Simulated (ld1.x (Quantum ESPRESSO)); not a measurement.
# An ultrasoft potential for holmium, from input to tests

Aim: build the potential from the settings below, then test how well it stands in for the atom: other configurations, scattering, ghost states and the plane-wave cutoff that it needs.

Method: ld1.x (Quantum ESPRESSO) 7.5, PBE, scalar-relativistic.

## 1. Settings

The settings as typed:

```json
{
 "element": "holmium (Ho, Z = 67)",
 "type": "ultrasoft",
 "frozen core": "[Kr] 4d10",
 "valence charge": "21",
 "reference configuration": "4f11 5s2 5p6 5d0 6s2 6p0",
 "partial waves": "5s (bound): rcut 1.65, rcutus 2.15 bohr; 6s (bound): rcut 1.65, rcutus 2.15 bohr; 5p (bound): rcut 2.10, rcutus 2.25 bohr; 6p (bound, empty): rcut 2.10, rcutus 2.25 bohr; 5d (bound, empty): rcut 2.40, rcutus 3.20 bohr; 5d channel at 2.6 Ry: rcut 2.40, rcutus 3.20 bohr; 4f (bound): rcut 0.95, rcutus 1.00 bohr; 4f channel at 0.15 Ry: rcut 0.95, rcutus 1.00 bohr",
 "local potential": "all-electron potential smoothed inside 0.75 bohr (lloc = -2)",
 "core correction": "not asked for",
 "augmentation charge": "PSQ, radius 0.80 bohr"
}
```

The nodes and maxima of the atom's own shells, from an earlier all-electron run, set the scale for the radii.

All-electron outer shells of the reference configuration (PBE, scalar-relativistic, ld1.x):

```tsv
shell	level (eV)	outermost node (bohr)	outermost maximum (bohr)
4p	-302.99	0.27	0.51
4d	-159.15	0.25	0.53
5s	-50.38	0.61	1.14
5p	-25.87	0.66	1.29
6s	-3.79	1.55	3.43
4f	-3.14	–	0.53
6p	-1.15	1.90	4.75
5d	-1.04	0.75	2.11
```

## 2. Generation

The input, Ho.in:

```
 &input
   title='Ho', zed=67., rel=1, dft='PBE', iswitch=3,
   config='[Xe] 4f11 5d0 6s2 6p0',
   nld=4, rlderiv=3.50, eminld=-6.0, emaxld=5.0, deld=0.02
 /
 &inputp
   pseudotype=3, tm=.true., lloc=-2, rcloc=0.75,
   nlcc=.false.,
   which_augfun='PSQ', rmatch_augfun=0.80,
   file_pseudopw='Ho.UPF', file_wfcaegen='ae.wfc', file_wfcncgen='nc.wfc', file_beta='beta', file_chi='chi', file_wfcusgen='us.wfc'
 /
8
5S  1  0   2.00   0.00  1.65  2.15  0.0
6S  2  0   2.00   0.00  1.65  2.15  0.0
5P  2  1   6.00   0.00  2.10  2.25  0.0
6P  3  1   0.00   0.00  2.10  2.25  0.0
5D  3  2   0.00   0.00  2.40  3.20  0.0
5D  3  2   0.00   2.60  2.40  3.20  0.0
4F  4  3  11.00   0.00  0.95  1.00  0.0
4F  4  3   0.00   0.15  0.95  1.00  0.0
 &test
   configts(1)='4f11 5s2 5p6 5d0 6s2 6p0'
 /
```

The run is started by

```console
ld1.x < Ho.in > Ho.out
```

Output in Ho.out (without the banner and most projector matrices):

```text
     Program LD1 v.7.5
     --------------------------- All-electron run ----------------------------

     Ho
     scalar relativistic calculation

     atomic number is 67.00
     dft =PBE   lsd =0 sic =0 latt =0  beta=0.20 tr2=1.0E-14
     Exchange-correlation= PBE
                           (   1   4   3   4   0   0   0)
     mesh =1265 r(mesh) =  99.01857 a.u. xmin = -7.00 dx = 0.01250
     1 Ry =  13.60569312 eV, c = 137.03599908

     n l     nl                  e(Ry)          e(Ha)          e(eV)
     1 0     1S 1( 2.00)     -4079.2450     -2039.6225    -55500.9551
     2 0     2S 1( 2.00)      -682.3114      -341.1557     -9283.3201
     2 1     2P 1( 6.00)      -604.4129      -302.2064     -8223.4560
     3 0     3S 1( 2.00)      -152.3901       -76.1951     -2073.3734
     3 1     3P 1( 6.00)      -128.5900       -64.2950     -1749.5567
     4 0     4S 1( 2.00)       -30.0998       -15.0499      -409.5280
     4 1     4P 1( 6.00)       -22.2694       -11.1347      -302.9907
     3 2     3D 1(10.00)       -98.4148       -49.2074     -1339.0017
     5 0     5S 1( 2.00)        -3.7025        -1.8513       -50.3753
     5 1     5P 1( 6.00)        -1.9011        -0.9505       -25.8656
     4 2     4D 1(10.00)       -11.6975        -5.8488      -159.1532
     4 3     4F 1(11.00)        -0.2309        -0.1155        -3.1421
     5 2     5D 1( 0.00)        -0.0766        -0.0383        -1.0416
     6 0     6S 1( 2.00)        -0.2784        -0.1392        -3.7880
     6 1     6P 1( 0.00)        -0.0843        -0.0421        -1.1463

     final scf error:  9.4E-15 reached in  24 iterations

     Etot =  -25232.704068 Ry,  -12616.352034 Ha, -343308.428208 eV

     Ekin =   27292.082600 Ry,   13646.041300 Ha,  371327.700541 eV
     Encl =  -61840.447780 Ry,  -30920.223890 Ha, -841382.155079 eV
     Eh   =    9856.161961 Ry,    4928.080980 Ha,  134099.915006 eV
     Exc  =    -540.500848 Ry,    -270.250424 Ha,   -7353.888677 eV

     normalization and overlap integrals

     s(1S/1S) =  1.000000  <r> =   0.0207  <r2> =    0.0006  r(max) =   0.0132
     s(2S/2S) =  1.000000  <r> =   0.0881  <r2> =    0.0092  r(max) =   0.0749
     s(2P/2P) =  1.000000  <r> =   0.0781  <r2> =    0.0074  r(max) =   0.0605
     s(3S/3S) =  1.000000  <r> =   0.2298  <r2> =    0.0604  r(max) =   0.2113
     s(3P/3P) =  1.000000  <r> =   0.2289  <r2> =    0.0607  r(max) =   0.2086
     s(4S/4S) =  1.000000  <r> =   0.5188  <r2> =    0.3038  r(max) =   0.4821
     s(4P/4P) =  1.000000  <r> =   0.5501  <r2> =    0.3443  r(max) =   0.5068
     s(3D/3D) =  1.000000  <r> =   0.2079  <r2> =    0.0507  r(max) =   0.1687
     s(5S/5S) =  1.000000  <r> =   1.2768  <r2> =    1.8375  r(max) =   1.1420
     s(5P/5P) =  1.000000  <r> =   1.5214  <r2> =    2.6430  r(max) =   1.2941
     s(4D/4D) =  1.000000  <r> =   0.5964  <r2> =    0.4131  r(max) =   0.5261
     s(4F/4F) =  1.000001  <r> =   0.8561  <r2> =    1.0316  r(max) =   0.5261
     s(5D/5D) =  1.000000  <r> =   3.5967  <r2> =   16.9538  r(max) =   2.1071
     s(6S/6S) =  1.000000  <r> =   4.0657  <r2> =   18.8738  r(max) =   3.4308
     s(6P/6P) =  1.000000  <r> =   5.9222  <r2> =   40.6555  r(max) =   4.7484

     ------------------------ End of All-electron run ------------------------

     --------------------- Generating US pseudopotential ---------------------

      Generating local potential from pseudized AE potential:
      Matching radius rcloc =   0.7500
      Enforcing V''(0)=0 (lloc=-2)

      Local pseudo, rcloc= 0.756 Estimated cut-off energy=    54.94 Ry
      Wfc-us  5S rcutus= 2.160  Estimated cut-off energy=    11.94 Ry
      Wfc-us  6S rcutus= 2.160  Estimated cut-off energy=    24.19 Ry
      Wfc-us  5P rcutus= 2.271  Estimated cut-off energy=    16.33 Ry
      Wfc-us  6P rcutus= 2.271  Estimated cut-off energy=    29.50 Ry
      Wfc-us  5D rcutus= 3.223  Estimated cut-off energy=    10.88 Ry
      Wfc-us  5D rcutus= 3.223  Estimated cut-off energy=    11.31 Ry
      Wfc-us  4F rcutus= 0.995  Estimated cut-off energy=   158.61 Ry
      Wfc-us  4F rcutus= 0.995  Estimated cut-off energy=   160.95 Ry

     Q pseudized with Bessel functions
     Expected ecutrho=     937.8572 due to l1=  2   l2=  3

     ------------------- End of pseudopotential generation -------------------

     [... the all-electron block is printed once more ...]


     Computing logarithmic derivative in   3.49585
     Computing logarithmic derivative in   3.49585
     Computing the partial wave expansion
     R is outside the sphere for l=    0 j= 0.00
     R is outside the sphere for l=    0 j= 0.00
     R is outside the sphere for l=    1 j= 0.00
     R is outside the sphere for l=    1 j= 0.00
     R is outside the sphere for l=    2 j= 0.00
     R is outside the sphere for l=    2 j= 0.00
     R is outside the sphere for l=    3 j= 0.00
     R is outside the sphere for l=    3 j= 0.00

     ---------------------- Testing the pseudopotential ----------------------

     Ho
     scalar relativistic calculation

     atomic number is 67.00   valence charge is 21.00
     dft =PBE   lsd =0 sic =0 latt =0  beta=0.20 tr2=1.0E-14
     mesh =1265 r(mesh) =  99.01857 xmin = -7.00 dx = 0.01250

     n l     nl             e AE (Ry)        e PS (Ry)    De AE-PS (Ry)
     4 3     4F   1(11.00)       -0.23094       -0.23088       -0.00005
     1 0     5S   1( 2.00)       -3.70252       -3.70250       -0.00002
     2 1     5P   1( 6.00)       -1.90109       -1.90108       -0.00001
     3 2     5D   1( 0.00)       -0.07655       -0.07655       -0.00000
     2 0     6S   1( 2.00)       -0.27842       -0.27841       -0.00000
     3 1     6P   1( 0.00)       -0.08425       -0.08425       -0.00000

     eps = 4.9E-15  iter =  9

     Etot =  -25232.704068 Ry,  -12616.352034 Ha, -343308.428208 eV
     Etotps =  -338.549199 Ry,    -169.274599 Ha,   -4606.196505 eV

     Ekin =     173.778091 Ry,      86.889045 Ha,    2364.371374 eV
     Encl =    -976.858062 Ry,    -488.429031 Ha,  -13290.831020 eV
     Ehrt =     326.738198 Ry,     163.369099 Ha,    4445.499653 eV
     Ecxc =     -33.015624 Ry,     -16.507812 Ha,    -449.200448 eV
     Epseu=     170.808199 Ry,      85.404099 Ha,    2323.963936 eV

     ---------------------- End of pseudopotential test ----------------------
```

Run time: 3.3 s. Hardware: 1 thread of Intel Xeon Platinum 8375C at 2.90GHz, shared host. (Generation and the later configuration tests together.)

Partial waves on a coarse radial grid (AE all-electron, PS pseudo):

| r (bohr) | 6p AE | 6p PS | 4f AE | 4f PS |
| --- | --- | --- | --- | --- |
| 0.160 | -0.0652 | -0.0182 | 0.2932 | 0.0135 |
| 0.320 | 0.0547 | -0.0678 | 0.8662 | 0.1644 |
| 0.480 | 0.0900 | -0.1356 | 1.0932 | 0.5239 |
| 0.640 | 0.0062 | -0.2040 | 1.0601 | 0.8575 |
| 0.800 | -0.0888 | -0.2560 | 0.9343 | 0.9175 |
| 0.960 | -0.1501 | -0.2799 | 0.7950 | 0.7951 |
| 1.120 | -0.1727 | -0.2717 | 0.6685 | 0.6685 |
| 1.280 | -0.1645 | -0.2354 | 0.5608 | 0.5608 |
| 1.440 | -0.1352 | -0.1800 | 0.4711 | 0.4711 |
| 1.600 | -0.0929 | -0.1164 | 0.3971 | 0.3971 |
| 1.760 | -0.0439 | -0.0530 | 0.3361 | 0.3361 |
| 1.920 | 0.0076 | 0.0055 | 0.2859 | 0.2859 |
| 2.080 | 0.0589 | 0.0587 | 0.2445 | 0.2445 |
| 2.240 | 0.1082 | 0.1082 | 0.2101 | 0.2101 |
| 2.400 | 0.1546 | 0.1546 | 0.1816 | 0.1816 |
| 2.560 | 0.1975 | 0.1975 | 0.1577 | 0.1577 |
| 2.720 | 0.2368 | 0.2368 | 0.1376 | 0.1376 |
| 2.880 | 0.2724 | 0.2724 | 0.1206 | 0.1206 |
| 3.040 | 0.3043 | 0.3043 | 0.1063 | 0.1063 |
| 3.200 | 0.3327 | 0.3327 | 0.0940 | 0.0940 |
| 3.360 | 0.3576 | 0.3576 | 0.0835 | 0.0835 |
| 3.520 | 0.3792 | 0.3792 | 0.0744 | 0.0744 |
| 3.680 | 0.3975 | 0.3975 | 0.0665 | 0.0665 |
| 3.840 | 0.4128 | 0.4128 | 0.0595 | 0.0595 |
| 4.000 | 0.4250 | 0.4250 | 0.0535 | 0.0535 |
| 4.160 | 0.4345 | 0.4345 | 0.0481 | 0.0481 |

## 3. Configuration tests

The input, Ho.test.in:

```
 &input
   title='Ho', zed=67., rel=1, dft='PBE', iswitch=2,
   config='[Xe] 4f11 5d0 6s2 6p0'
 /
 &test
   file_pseudo='Ho.UPF', nconf=8,
   configts(1)='4f11 5s2 5p6 5d0 6s2 6p0',
   configts(2)='4f11 5s2 5p6 5d0 6s1 6p0',
   configts(3)='4f11 5s2 5p6 5d0 6s0 6p0',
   configts(4)='4f10 5s2 5p6 5d0 6s0 6p0',
   configts(5)='4f12 5s2 5p6 5d0 6s0 6p0',
   configts(6)='4f11 5s2 5p6 5d0 6s1 6p1',
   configts(7)='4f11 5s2 5p6 5d0.5 6s1.5 6p0',
   configts(8)='4f10 5s2 5p6 5d1 6s1 6p0'
 /
```

The run is started by

```console
ld1.x < Ho.test.in > Ho.test.out
```

Ho.test.out, the pseudopotential blocks:

```text
     ---------------------- Testing the pseudopotential ----------------------

     Ho
     scalar relativistic calculation

     atomic number is 67.00   valence charge is 21.00
     dft =PBE   lsd =0 sic =0 latt =0  beta=0.20 tr2=1.0E-14
     mesh =1265 r(mesh) =  99.01857 xmin = -7.00 dx = 0.01250

     n l     nl             e AE (Ry)        e PS (Ry)    De AE-PS (Ry)
     4 3     4F   1(11.00)       -0.23094       -0.23088       -0.00005
     1 0     5S   1( 2.00)       -3.70252       -3.70250       -0.00002
     2 1     5P   1( 6.00)       -1.90109       -1.90108       -0.00001
     3 2     5D   1( 0.00)       -0.07655       -0.07655       -0.00000
     2 0     6S   1( 2.00)       -0.27842       -0.27841       -0.00000
     3 1     6P   1( 0.00)       -0.08425       -0.08425       -0.00000

     eps = 4.6E-15  iter =  9

     Etot =  -25232.704068 Ry,  -12616.352034 Ha, -343308.428208 eV
     Etotps =  -338.549199 Ry,    -169.274599 Ha,   -4606.196506 eV

     Ekin =     173.778091 Ry,      86.889045 Ha,    2364.371374 eV
     Encl =    -976.858062 Ry,    -488.429031 Ha,  -13290.831020 eV
     Ehrt =     326.738198 Ry,     163.369099 Ha,    4445.499653 eV
     Ecxc =     -33.015624 Ry,     -16.507812 Ha,    -449.200448 eV
     Epseu=     170.808199 Ry,      85.404099 Ha,    2323.963935 eV

     ---------------------- End of pseudopotential test ----------------------

     ---------------------- Testing the pseudopotential ----------------------

     Ho
     [...]
     n l     nl             e AE (Ry)        e PS (Ry)    De AE-PS (Ry)
     4 3     4F   1(11.00)       -0.70925       -0.70846       -0.00079
     1 0     5S   1( 2.00)       -4.18590       -4.18552       -0.00038
     2 1     5P   1( 6.00)       -2.38334       -2.38315       -0.00019
     3 2     5D   1( 0.00)       -0.49731       -0.49738        0.00007
     2 0     6S   1( 1.00)       -0.65789       -0.65784       -0.00004
     3 1     6P   1( 0.00)       -0.40079       -0.40048       -0.00031

     eps = 4.7E-15  iter = 14

     Etot =  -25232.240386 Ry,  -12616.120193 Ha, -343302.119494 eV
     Etotps =  -338.085358 Ry,    -169.042679 Ha,   -4599.885624 eV
     dEtot_ae =       0.463682 Ry
     dEtot_ps =       0.463841 Ry,   Delta E=      -0.000159 Ry

     [...]
     ---------------------- End of pseudopotential test ----------------------

     ---------------------- Testing the pseudopotential ----------------------

     Ho
     [...]
     n l     nl             e AE (Ry)        e PS (Ry)    De AE-PS (Ry)
     4 3     4F   1(11.00)       -1.26996       -1.26987       -0.00009
     1 0     5S   1( 2.00)       -4.75287       -4.75241       -0.00046
     2 1     5P   1( 6.00)       -2.94598       -2.94572       -0.00025
     3 2     5D   1( 0.00)       -0.99377       -0.99402        0.00025
     2 0     6S   1( 0.00)       -1.08035       -1.08006       -0.00029
     3 1     6P   1( 0.00)       -0.75086       -0.74814       -0.00272

     eps = 7.7E-15  iter = 14

     Etot =  -25231.372311 Ry,  -12615.686156 Ha, -343290.308738 eV
     Etotps =  -337.217080 Ry,    -168.608540 Ha,   -4588.072112 eV
     dEtot_ae =       1.331757 Ry
     dEtot_ps =       1.332118 Ry,   Delta E=      -0.000362 Ry

     [...]
     ---------------------- End of pseudopotential test ----------------------
```

5 tests gave no usable energy difference (4f10 5s2 5p6 5d0 6s0 6p0; 4f12 5s2 5p6 5d0 6s0 6p0; 4f11 5s2 5p6 5d0 6s1 6p1; 4f11 5s2 5p6 5d0.5 6s1.5 6p0; others); the test run stopped with "negative rho".

Energies count from the reference configuration 4f11 5s2 5p6 5d0 6s2 6p0; the error is all-electron less pseudo.

| valence configuration | charge | ΔE all-electron (eV) | error AE − PS (meV) |
| --- | --- | --- | --- |
| 4f11 5s2 5p6 5d0 6s1 6p0 | +1 | 6.309 | -2.2 |
| 4f11 5s2 5p6 5d0 6s0 6p0 | +2 | 18.119 | -4.9 |

## 4. Logarithmic derivatives

Taken from the files of the generation run. The phase is arctan(r·u′/u) with u = r·R, unwrapped, with energies in Ry. A pole is an energy at which the radial function vanishes at the test radius. The pseudo phase is shifted by a multiple of π to meet the all-electron one at the reference energy. Levels narrower than the energy grid can be missing from the poles. Left out: s, p, where the overlap operator is not positive , so their phases aren't trusted. The last column is the largest difference on the grid between −1 and +1 Ry.

```tsv
channel	radius (bohr)	reference (Ry)	poles AE	poles PS	window around the reference with phases within 0.05 rad (Ry)	largest difference near zero (rad)
d	3.50	-0.08	0.35, 3.81	0.34, 3.56, 4.55	below 1.6	0.007
f	3.50	-0.23	-0.23, 2.52	-0.23, 2.52	the whole range	0.000
```

Phases (rad) along the scan:

| E (Ry) | d AE | d PS | f AE | f PS |
| --- | --- | --- | --- | --- |
| -6.00 | 1.454 | 1.453 | 1.459 | 1.459 |
| -5.48 | 1.448 | 1.448 | 1.454 | 1.454 |
| -4.96 | 1.442 | 1.442 | 1.449 | 1.449 |
| -4.44 | 1.434 | 1.434 | 1.442 | 1.442 |
| -3.92 | 1.425 | 1.425 | 1.435 | 1.435 |
| -3.40 | 1.414 | 1.414 | 1.427 | 1.427 |
| -2.88 | 1.400 | 1.400 | 1.416 | 1.416 |
| -2.36 | 1.382 | 1.381 | 1.403 | 1.403 |
| -1.84 | 1.355 | 1.354 | 1.386 | 1.386 |
| -1.32 | 1.311 | 1.310 | 1.363 | 1.363 |
| -0.80 | 1.217 | 1.215 | 1.326 | 1.326 |
| -0.28 | 0.725 | 0.722 | 1.171 | 1.171 |
| 0.24 | -1.484 | -1.487 | -1.951 | -1.951 |
| 0.76 | -1.756 | -1.763 | -2.264 | -2.264 |
| 1.28 | -2.026 | -2.046 | -3.716 | -3.717 |
| 1.80 | -3.276 | -3.337 | -4.483 | -4.484 |
| 2.32 | -4.365 | -4.367 | -4.670 | -4.670 |
| 2.84 | -4.575 | -4.576 | -4.773 | -4.774 |
| 3.36 | -4.663 | -4.675 | -4.884 | -4.886 |
| 3.88 | -4.719 | -4.949 | -5.150 | -5.157 |
| 4.40 | -4.768 | -7.834 | -6.880 | -6.912 |
| 4.92 | -4.822 | -7.891 | -7.604 | -7.608 |

## 5. Plane-wave convergence, by spherical Bessel functions

A separate test, outside the generator: the pseudo-atom's Hamiltonian at the reference potential is diagonalised in spherical Bessel functions j_l(qr) that vanish at 20 bohr, with q² up to the cutoff.

No cutoffs are read. The overlap operator is not positive in s, p (lowest eigenvalue -0.375), so the test is not defined there. The ghost test is not conclusive.

## 6. Outcome

| quantity | value |
| --- | --- |
| cutoffs | not determined |
| bound ghosts | not determined |
| largest test error (AE − PS) | -4.9 meV, for 4f11 5s2 5p6 5d0 6s0 6p0 (5 tests unsolved) |
| largest phase difference near zero energy, channels read | 0.007 rad |
| lowest eigenvalue of the overlap (Bessel basis) | -0.375 (p) |
| density cutoff estimated by the generator | 938 Ry |

In words: The overlap operator is not positive definite in s, p, so a plane-wave run would break down once the basis is large enough. By total energies transferability is very good where solved: the largest error is 4.9 meV on 18.1 eV, for 4f11 5s2 5p6 5d0 6s0 6p0. The test run broke off, so later configurations gave nothing; the verdict rests on few tests. No cutoffs are read. Ghosts could not be judged. Near zero energy the phases of the channels with partial waves that could be evaluated agree within 0.007 rad. All of this concerns the isolated atom, not yet a solid.
